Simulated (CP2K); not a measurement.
**C2H3BClF (SMILES B/C=C(\F)Cl): PM6**

Aim: the energy change on altering one bond length of C2H3BClF at PM6, from 2 runs. 

The results are computed with CP2K 2026.2.

3 further runs of the same task are left out: 2 that didn't finish, 1 set aside as unsound or not needed.

## 1. The system as given

C2H3BClF: 8 atoms, total charge 0, spin state singlet. As SMILES, `B/C=C(\F)Cl`. The coordinates come from a GFN2-xTB relaxation.

Bond lengths: B1–C2 1.540 Å, C2–C3 1.333 Å, C3–F4 1.331 Å, C3–Cl5 1.718 Å, B1–H6 1.166 Å, B1–H7 1.167 Å, C2–H8 1.081 Å. Angles: B1–C2–C3 124.0°, C2–C3–F4 123.4°, C2–C3–Cl5 125.8°, F4–C3–Cl5 110.8°, B1–C2–H8 121.1°, C3–C2–H8 114.9°, C2–B1–H6 120.1°, C2–B1–H7 118.8°, H6–B1–H7 121.0°.

## 2. Energy and gradient at PM6

File calc.inp:

```
&GLOBAL
 PROJECT_NAME calc
 RUN_TYPE ENERGY_FORCE
 PRINT_LEVEL MEDIUM
&END GLOBAL

&FORCE_EVAL
 METHOD Quickstep
 &DFT
  &QS
   METHOD PM6
   EPS_DEFAULT 1.0E-10
   &SE
    &COULOMB
     CUTOFF [angstrom] 50
     RC_RANGE [angstrom] 0
    &END COULOMB
    &EXCHANGE
     CUTOFF [angstrom] 50
     RC_RANGE [angstrom] 0
    &END EXCHANGE
   &END SE
  &END QS
  &POISSON
   PERIODIC NONE
   POISSON_SOLVER ANALYTIC
  &END POISSON
  &SCF
   SCF_GUESS ATOMIC
   EPS_SCF 1.0E-07
   MAX_SCF 30
   &OT
    MINIMIZER DIIS
    PRECONDITIONER FULL_ALL
   &END OT
   &OUTER_SCF
    EPS_SCF 1.0E-07
    MAX_SCF 10
   &END OUTER_SCF
  &END SCF
  &PRINT
   &MOMENTS
    PERIODIC F
    REFERENCE COM
    MAX_MOMENT 1
   &END MOMENTS
   &MO_CUBES
    NLUMO 5
    NHOMO -1
    WRITE_CUBE F
   &END MO_CUBES
   &HIRSHFELD OFF
   &END HIRSHFELD
  &END PRINT
 &END DFT
 &SUBSYS
  &CELL
   ABC 10.7 10.9 12.5
   PERIODIC NONE
  &END CELL
  &COORD
   B      0.071030    -0.702410     1.203980
   C      0.422220     0.274570     0.066990
   C     -0.306070     0.422840    -1.039900
   F     -1.423020    -0.259920    -1.278210
   Cl     0.042550     1.494790    -2.335910
   H     -0.885210    -1.365740     1.131550
   H      0.773570    -0.759800     2.133500
   H      1.304930     0.895680     0.117990
  &END COORD
  &TOPOLOGY
   &CENTER_COORDINATES
   &END CENTER_COORDINATES
  &END TOPOLOGY
 &END SUBSYS
 &PRINT
  &FORCES ON
  &END FORCES
 &END PRINT
&END FORCE_EVAL
```

The run is started by

```console
$ OMP_NUM_THREADS=1 cp2k.psmp -i calc.inp -o calc.out
```

Log:

```text
CP2K| version string:                                       CP2K version 2026.2
[...]
 GLOBAL| Method name                                                        CP2K
[...]
 GLOBAL| Run type                                                   ENERGY_FORCE
[...]
                             - Atoms:                                          8
[...]
                             - Spherical basis functions:                     28
[...]
 Number of electrons:                                                         28
[...]
     1 OT DIIS     0.15E+00    0.0     0.25779785       -34.6232408875 -3.46E+01
[...]
    10 OT DIIS     0.15E+00    0.0     0.00000008       -39.1506041766 -1.05E-12
  *** SCF run converged in    10 steps ***
  Core-core repulsion energy [eV]:                           1825.50591870895209
  Core Hamiltonian energy [eV]:                             -1714.06644667397541
  Two-electron integral energy [eV]:                        -2353.56318100371709
  Electronic energy [eV]:                                   -2890.84803717583418
  Total energy [eV]:                                        -1065.34211846688186
  Atomic reference energy [eV]:                              1064.30751113843053
  Heat of formation [kcal/mol]:                               -23.85861367530202
[...]
 SE_DIPOLE| Moment [Debye]         -0.61584375      -0.25278401      -0.30676399
 SE_DIPOLE| Derivative [a.u.]       0.00000000       0.00000000       0.00000000
 *** WARNING in qs_scf_post_se.F:140 :: Printing of MO cube files not ***
 *** implemented for Semi-Empirical method.                           ***
 ENERGY| Total FORCE_EVAL ( QS ) energy [hartree]            -39.150604176649317
 FORCES| Atomic forces [hartree/bohr]
 FORCES|   Atom     x               y               z               |f|
 FORCES|      1  2.26540187E-04  2.63552658E-03 -2.92077416E-03   3.94058911E-03
 FORCES|      2 -2.37136504E-03  6.73608114E-03 -1.48338206E-02   1.64633045E-02
 FORCES|      3 -7.17209490E-03 -8.99672514E-03  6.31863371E-03   1.31265053E-02
 FORCES|      4 -4.60411812E-04 -1.06288026E-03  1.13927406E-03   1.62469654E-03
 FORCES|      5  2.86434018E-03  4.01540940E-03 -3.07421363E-03   5.81194862E-03
 FORCES|      6 -8.10342598E-03 -5.00146510E-03 -1.91995552E-03   9.71423671E-03
 FORCES|      7  6.97074024E-03  1.02495353E-03  6.35101038E-03   9.48562503E-03
 FORCES|      8  8.04567712E-03  6.49099868E-04  8.93984571E-03   1.20447122E-02
 FORCES| Sum     5.27355937E-16 -4.16333634E-16 -2.77555756E-17
 FORCES| Total atomic force                                       6.72464386E-16
[...]
```

Run time: 1.5 s. Hardware: 1 thread of Intel Xeon Platinum 8488C (Sapphire Rapids), shared host; peak memory 0.19 GiB.

## 3. The distorted shape, same level

File job.inp:

```
&FORCE_EVAL
  METHOD Quickstep
  &DFT
    &QS
      METHOD PM6
      EPS_DEFAULT 1.0E-10
      &SE
        &COULOMB
          CUTOFF [angstrom] 50
          RC_RANGE [angstrom] 0
        &END COULOMB
        &EXCHANGE
          CUTOFF [angstrom] 50
          RC_RANGE [angstrom] 0
        &END EXCHANGE
      &END SE
    &END QS
    &POISSON
      PERIODIC NONE
      POISSON_SOLVER ANALYTIC
    &END POISSON
    &SCF
      SCF_GUESS ATOMIC
      EPS_SCF 1.0E-07
      MAX_SCF 30
      &OT
        MINIMIZER DIIS
        PRECONDITIONER FULL_ALL
      &END OT
      &OUTER_SCF
        EPS_SCF 1.0E-07
        MAX_SCF 10
      &END OUTER_SCF
    &END SCF
    &PRINT
      &MOMENTS
        PERIODIC F
        REFERENCE COM
        MAX_MOMENT 1
      &END MOMENTS
      &MO_CUBES
        NLUMO 5
        NHOMO -1
        WRITE_CUBE F
      &END MO_CUBES
      &HIRSHFELD OFF
      &END HIRSHFELD
    &END PRINT
  &END DFT
  &SUBSYS
    &CELL
      ABC 10.7 10.9 12.4
      PERIODIC NONE
    &END CELL
    &COORD
      B      0.141287    -0.708149     1.296936
      C      0.492477     0.268831     0.159946
      C     -0.235813     0.417101    -0.946944
      F     -1.352763    -0.265659    -1.185254
      Cl     0.112807     1.489051    -2.242954
      H     -0.814953    -1.371479     1.224506
      H      0.773570    -0.759800     2.133500
      H      1.375187     0.889941     0.210946
    &END COORD
    &TOPOLOGY
      &CENTER_COORDINATES
      &END CENTER_COORDINATES
    &END TOPOLOGY
  &END SUBSYS
  &PRINT
    &FORCES ON
    &END FORCES
  &END PRINT
&END FORCE_EVAL

&GLOBAL
  PROJECT_NAME job
  RUN_TYPE ENERGY_FORCE
  PRINT_LEVEL MEDIUM
&END GLOBAL
```

The run is started by

```console
$ OMP_NUM_THREADS=1 cp2k.psmp -i job.inp > job.out 2>&1
```

Log:

```text
CP2K| version string:                                       CP2K version 2026.2
[...]
 GLOBAL| Method name                                                        CP2K
[...]
 GLOBAL| Run type                                                   ENERGY_FORCE
[...]
                             - Atoms:                                          8
[...]
                             - Spherical basis functions:                     28
[...]
 Number of electrons:                                                         28
[...]
     1 OT DIIS     0.15E+00    0.0     0.25895866       -34.5877791789 -3.46E+01
[...]
    10 OT DIIS     0.15E+00    0.0     0.00000009       -39.1397806277 -1.34E-12
  *** SCF run converged in    10 steps ***
  Core-core repulsion energy [eV]:                           1830.38039723644010
  Core Hamiltonian energy [eV]:                             -1714.77530981098903
  Two-electron integral energy [eV]:                        -2361.30536429188396
  Electronic energy [eV]:                                   -2895.42799195693124
  Total energy [eV]:                                        -1065.04759472049113
  Atomic reference energy [eV]:                              1064.30751113843053
  Heat of formation [kcal/mol]:                               -17.06673419590655
[...]
 SE_DIPOLE| Moment [Debye]         -0.60349323      -0.24920476      -0.29735446
 SE_DIPOLE| Derivative [a.u.]       0.00000000       0.00000000       0.00000000
 *** WARNING in qs_scf_post_se.F:140 :: Printing of MO cube files not ***
 *** implemented for Semi-Empirical method.                           ***
 ENERGY| Total FORCE_EVAL ( QS ) energy [hartree]            -39.139780627654638
 FORCES| Atomic forces [hartree/bohr]
 FORCES|   Atom     x               y               z               |f|
 FORCES|      1 -4.89969123E-02  6.17406544E-03 -6.72425416E-02   8.34288673E-02
 FORCES|      2 -3.27368794E-03  7.85617021E-03 -1.76912435E-02   1.96320284E-02
 FORCES|      3 -7.09358924E-03 -8.96838344E-03  6.36905949E-03   1.30887673E-02
 FORCES|      4 -4.25359717E-04 -1.03358397E-03  1.13394099E-03   1.59218368E-03
 FORCES|      5  2.85998963E-03  4.07240629E-03 -3.17101372E-03   5.90079331E-03
 FORCES|      6 -8.95175922E-03 -4.95379496E-03 -3.00207372E-03   1.06623883E-02
 FORCES|      7  5.78388153E-02 -3.81512318E-03  7.46979909E-02   9.45498470E-02
 FORCES|      8  8.04250353E-03  6.68243598E-04  8.90588110E-03   1.20184496E-02
 FORCES| Sum    -4.71844785E-16  1.02695630E-15  4.99600361E-16
 FORCES| Total atomic force                                       1.23566875E-15
[...]
```

Wall time 1.8 s (1 thread of Intel Xeon Platinum 8488C (Sapphire Rapids), shared host); peak memory 0.19 GiB.

## 4. Outcome

Level: PM6.

| quantity | value |
| --- | --- |
| first shape: total energy | -39.15060 Eh |
| first shape: dipole moment | 0.73 D |
| first shape: heat of formation at this unrelaxed shape | -23.9 kcal/mol |
| first shape: largest force on an atom | 0.847 eV/Å |
| distorted shape: total energy | -39.13978 Eh |
| distorted shape: dipole moment | 0.72 D |
| distorted shape: heat of formation at this unrelaxed shape | -17.1 kcal/mol |
| distorted shape: largest force on an atom | 4.862 eV/Å |
| energy change with the B1–H7 bond shortened from 1.167 to 1.050 Å | 0.295 eV |

What this shows: With the B1–H7 bond shortened from 1.167 to 1.050 Å the energy rises by 0.29 eV (6.8 kcal/mol). The first shape isn't relaxed at this level, so the change isn't measured from a minimum. The largest force (first shape) is 0.85 eV/Å: the shape isn't a stationary point for this species at this level.
